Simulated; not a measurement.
# ZnBiO: a trial structure relaxed, part 3 of 3

The task: take a trial cell of ZnBiO to zero force and stress.

DFT PBE, scalar-relativistic, plane waves, PAW.

## (4) Final relaxation

The end of the coarse run is made exact in the group found at a tolerance of 0.06 Å and reduced to its primitive cell.

Input file input.yaml:

```yaml
crystal:
  lattice:
    - [2.9547138985, 0.0, 0.0]
    - [0.0, 2.9547138985, 0.0]
    - [0.0, 0.0, 7.6232860934]
  atoms:
    - { symbol: Zn, position: [0.0, 0.0, 0.0] }
    - { symbol: Bi, position: [0.0, 0.0, 0.5] }
    - { symbol: O, position: [0.5, 0.5, 0.0] }
basis:
  ecutwfc: 420
kpoints:
  mp_grid: { grid: [16, 16, 6] }
hamiltonian:
  xc: pbe
scf:
  occupations: { method: gaussian, width: 0.1 }
output:
  forces: true
  stress: true
  eigenvalues: true
relax:
  adjacent_minimum: "off"
  f_tol: 0.01
  max_steps: 80
  cell: { stress_tol: 0.05 }
```

Run with:

```bash
dft run input.yaml --threads 1 --pin off --max-ram 2560MiB --backend cpu --events-out ev --progress --plain --runs-dir out
```

Log, cut to the lines that bear on the results:

```text
Warning: RAYON_NUM_THREADS=1 ignored (pool sized by the plan → 1); use --threads N
[...]
Pseudopotentials: kind: paw
Pseudopotential: Zn, paw, valence charge 12, recommended cutoff 420 eV (normal), Zn.paw
Pseudopotential: Bi, paw, valence charge 15, recommended cutoff 420 eV (normal), Bi.paw
Pseudopotential: O, paw, valence charge 6, recommended cutoff 420 eV (normal), O.paw
Functional definition: PBE
[...]
Crystal: 3 atoms, lattice volume = 66.554 Å³
[...]
  F+E_penalty+E_count = -16281.88172563 eV   max|allowed force component| = 4.207e-30 eV/Å   (the final SCF, on the basis selected at the relaxed cell)
  cell:  # Å, volume = 66.3306 Å³
    - [2.9571558601598724, -2.6328906959911335e-35, 0.0]
    - [-2.6328906959911335e-35, 2.9571558601598724, 0.0]
    - [0.0, 0.0, 7.585174059815706]
  atoms:
    - { symbol: Zn, position: [-8.768326268501226e-36, -1.591347780127264e-38, 0.0] }
    - { symbol: Bi, position: [4.360292917548705e-36, 1.0502895348839945e-36, 0.5] }
    - { symbol: O, position: [0.5, 0.5, 0.0] }
```

It took 44 s on 1 thread of Intel Xeon at 2.60GHz (Ice Lake), shared host; peak memory 0.58 GiB.

Relaxation path:

```csv
step,E - E(step 1) (eV/cell),largest force component (eV/Å),pressure (GPa),volume (Å³)
1,0.0000,0.0000,0.09,66.55
2,-0.0001,0.0000,0.02,66.51
3,-0.0005,0.0000,-0.03,66.33
4,-0.0001,0.0000,-0.04,66.33
```

Step 1 is the start. Step 4 repeats the geometry before it on a plane-wave basis chosen anew for that cell, so its energy need not be comparable with the rows above.

|  | before | after | change |
| --- | --- | --- | --- |
| a (Å) | 2.955 | 2.957 | +0.1 % |
| b (Å) | 2.955 | 2.957 | +0.1 % |
| c (Å) | 7.623 | 7.585 | -0.5 % |
| volume (Å³/atom) | 22.18 | 22.11 | -0.3 % |
| shortest distance (Å) | 2.089 | 2.091 | +0.1 % |
| space group (0.01 Å) | P4/mmm | P4/mmm | same |

Forces and stress were held to the start's 16 operations: a distortion of lower symmetry was not tested.

## (5) Changing settings: mp_grid.shift [0.5, 0.5, 0.5], xc lda, scf.algorithm direct_min, ecutwfc left out

Input file input.yaml:

```yaml
crystal:
  lattice:
    - [2.9571558602, 0.0, 0.0]
    - [0.0, 2.9571558602, 0.0]
    - [0.0, 0.0, 7.5851740598]
  atoms:
    - { symbol: Zn, position: [0.0, 0.0, 0.0] }
    - { symbol: Bi, position: [0.0, 0.0, 0.5] }
    - { symbol: O, position: [0.5, 0.5, 0.0] }
kpoints:
  mp_grid: { grid: [16, 16, 6], shift: [0.5, 0.5, 0.5] }
hamiltonian:
  xc: lda
scf:
  occupations: { method: gaussian, width: 0.1 }
  algorithm: direct_min
output:
  forces: true
  eigenvalues: true
  stress: true
```

Run with:

```bash
dft run input.yaml --threads 1 --pin off --max-ram 2560MiB --backend cpu --events-out ev --progress --plain --runs-dir out
```

Log, cut to the lines that bear on the results:

```text
Warning: RAYON_NUM_THREADS=1 ignored (pool sized by the plan → 1); use --threads N
[...]
[... 4 set-up lines as earlier in the session ...]
Functional definition: SPW92
[...]
Crystal: 3 atoms, lattice volume = 66.331 Å³
[...]
--- Stress (GPa, compression-positive) ---
       -7.170450       0.000000       0.000000
        0.000000      -7.170450       0.000000
        0.000000       0.000000      -2.144696
  P = ⅓ Tr σ = -5.4952 GPa (-54.952 kbar)
--- Band table (eV; the first three rows and the last of 108) ---
  k-point 0: bands = ["-16.1911", "-15.8122", "-15.4761", "-15.4758", "-15.4310", "-10.5274", "-6.3176", "0.9110", "1.1254", "1.2615", "1.2717", "1.4477", "2.9615", "4.6811", "4.7541", "5.2069", "7.3288", "12.5715", "12.6305", "12.7159", "14.0689"]
[...]
```

Wall time 19 s (1 thread of Intel Xeon at 2.60GHz (Ice Lake), shared host); peak memory 0.64 GiB.

```csv
run,ending,energy change,pressure (GPa),gap (eV),force (eV/Å),cycles,time
step 4,converged,-,0.0,0.00,0.00,-,44 s
variant,converged,not comparable,-5.5,0.00,0.00,6,19 s
```

Total energies don't compare across a change of functional; the pressure goes from 0.0 to -5.5 GPa. The k-point mesh changed too.

## (6) Results

The summary covers parts 1 to 3. Changes of volume or cell count from the first structure of part 1.

```
                                                              quantity                                                                      value
                                symmetry at the end (tolerance 0.05 Å)                                               space group P4/mmm (No. 123)
                                                     conventional cell  a = 2.957 Å, b = 2.957 Å, c = 7.585 Å, α = 90.00°, β = 90.00°, γ = 90.00°
                                                                volume                                                              22.11 Å³/atom
energy over the elements (uncorrected; H, N, O, F and Cl as molecules)                                                              -0.44 eV/atom
                                                       gap on the mesh                                                               none (metal)
```

What this shows: The space group P4/mmm (No. 123) is kept, and the volume per atom grows by 31.1 % from the first guess. It lies below the elements, which doesn't yet make it stable: competing phases were not computed in this session. No finished test with a distortion of lower symmetry is shown, so the end may be a saddle point. Spin-orbit coupling is left out for Bi. The final runs have no spin polarisation, so a magnetic state may lie lower. Layers here are held mostly by dispersion, which this level lacks, so their spacing and the stiffness across them are unreliable there.
